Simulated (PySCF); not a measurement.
**AlBF2H2O (SMILES O[B](F)[AlH][F]) at MP2/aug-cc-pVDZ (max memory mb 40)**

What is the vertical ionisation energy of AlBF2H2O at MP2/aug-cc-pVDZ (max memory mb 40)? The job is set up through a Python script.

The results are computed with PySCF 2.14.0.

### 1 The molecule

The species is AlBF2H2O (7 atoms), typed as a singlet with charge 0. As SMILES, `O[B](F)[AlH][F]`. The shape is that of a PBE0-D4/def2-TZVP optimisation.

Bond lengths: O1–B2 1.351 Å, B2–F3 1.331 Å, B2–Al4 2.153 Å, Al4–F5 1.661 Å, O1–H6 0.961 Å, Al4–H7 1.580 Å. Angles: O1–B2–F3 115.5°, O1–B2–Al4 122.4°, F3–B2–Al4 122.1°, B2–Al4–F5 111.0°, B2–O1–H6 113.4°, B2–Al4–H7 132.2°, F5–Al4–H7 116.8°.

### 2 The energy at MP2/aug-cc-pVDZ (max memory mb 40)

The input, start.xyz:

```xyz
7

O      0.462300    -0.166500     1.769000
B      0.511800    -0.675600     0.519100
F      1.170800    -1.824800     0.394500
Al    -0.411500     0.301600    -1.162100
F     -1.152700     1.713100    -0.697800
H     -0.019900     0.662300     1.825000
H     -0.499600    -0.078200    -2.693300
```

The input, calc.py:

```python
from pyscf import gto, mp

system = gto.M(
    atom='start.xyz',
    verbose=3,
    max_memory=40,
    basis='aug-cc-pvdz',
)

hf = system.RHF()
hf.max_cycle = 60
hf.direct_scf_tol = 1e-08
hf.conv_tol = 1e-08
hf.kernel()

pt = mp.MP2(hf, frozen=9).run()
etot = pt.e_tot
print('Final energy', etot)
```

Run with:

```console
$ OMP_NUM_THREADS=1 python calc.py
```

The program printed:

```text
converged SCF energy = -541.721597502562

E(RMP2) = -542.472029934584  E_corr = -0.750432432021363
E(SCS-RMP2) = -542.451300814338  E_corr = -0.72970331177568
Final energy -542.4720299345838
```

Wall time 80 s (1 thread of Arm Neoverse V1, shared host); peak memory 0.44 GiB.

### 3 The doublet cation at the same level

The input, input.py:

```python
from pyscf import gto, scf, mp

mol = gto.Mole()
mol.atom = '''
O        0.462300      -0.166500       1.769000
B        0.511800      -0.675600       0.519100
F        1.170800      -1.824800       0.394500
Al      -0.411500       0.301600      -1.162100
F       -1.152700       1.713100      -0.697800
H       -0.019900       0.662300       1.825000
H       -0.499600      -0.078200      -2.693300
'''
mol.charge = 1
mol.basis = 'aug-cc-pvdz'
mol.max_memory = 40
mol.verbose = 3
mol.spin = 1
mol.build()

mf = scf.UHF(mol)
mf.conv_tol = 1e-08
mf.max_cycle = 60
mf.direct_scf_tol = 1e-10
mf.kernel()

pt = mp.MP2(mf, frozen=9).run()
e_tot = pt.e_tot
print(f'total energy: {e_tot:.8f} hartree')
```

Run with:

```console
$ OMP_NUM_THREADS=1 python input.py
```

The program printed:

```text
converged SCF energy = -541.352441059563  <S^2> = 0.79018899  2S+1 = 2.0397931
E(UMP2) = -542.090758000196  E_corr = -0.738316940632329
E(SCS-UMP2) = -542.067212235411  E_corr = -0.714771175847066
total energy: -542.09075800 hartree
```

Run time: 52 s. Hardware: 1 thread of Arm Neoverse V1, shared host; peak memory 0.49 GiB.

### 4 Outcome

Level: MP2/aug-cc-pVDZ (max memory mb 40), 9 core orbitals frozen.

| quantity | value |
| --- | --- |
| singlet AlBF2H2O: total energy | -542.47203 Eh |
| singlet AlBF2H2O: dipole moment (Hartree–Fock density) | 0.95 D |
| singlet AlBF2H2O: HOMO energy (Hartree–Fock orbitals) | -11.14 eV |
| singlet AlBF2H2O: LUMO energy (Hartree–Fock orbitals) | 0.26 eV |
| singlet AlBF2H2O: HOMO–LUMO gap (Hartree–Fock orbitals) | 11.40 eV |
| singlet AlBF2H2O: correlation energy (9 core orbitals frozen) | -750.4 mEh |
| doublet cation: total energy | -542.09076 Eh |
| doublet cation: HOMO energy (Hartree–Fock orbitals) (highest over α and β) | -19.00 eV |
| doublet cation: LUMO energy (Hartree–Fock orbitals) (lowest over α and β) | -9.02 eV |
| doublet cation: correlation energy (9 core orbitals frozen) | -738.3 mEh |
| doublet cation: ⟨S²⟩ | 0.790 |
| vertical ionisation energy (to the doublet cation) | 10.375 eV |

What this shows: The vertical ionisation energy comes to 10.37 eV (239 kcal/mol). Mulliken charges (doublet cation) of the mean-field density run from -0.69 on F5 to +1.11 on B2; in a basis this large or diffuse they mean little.
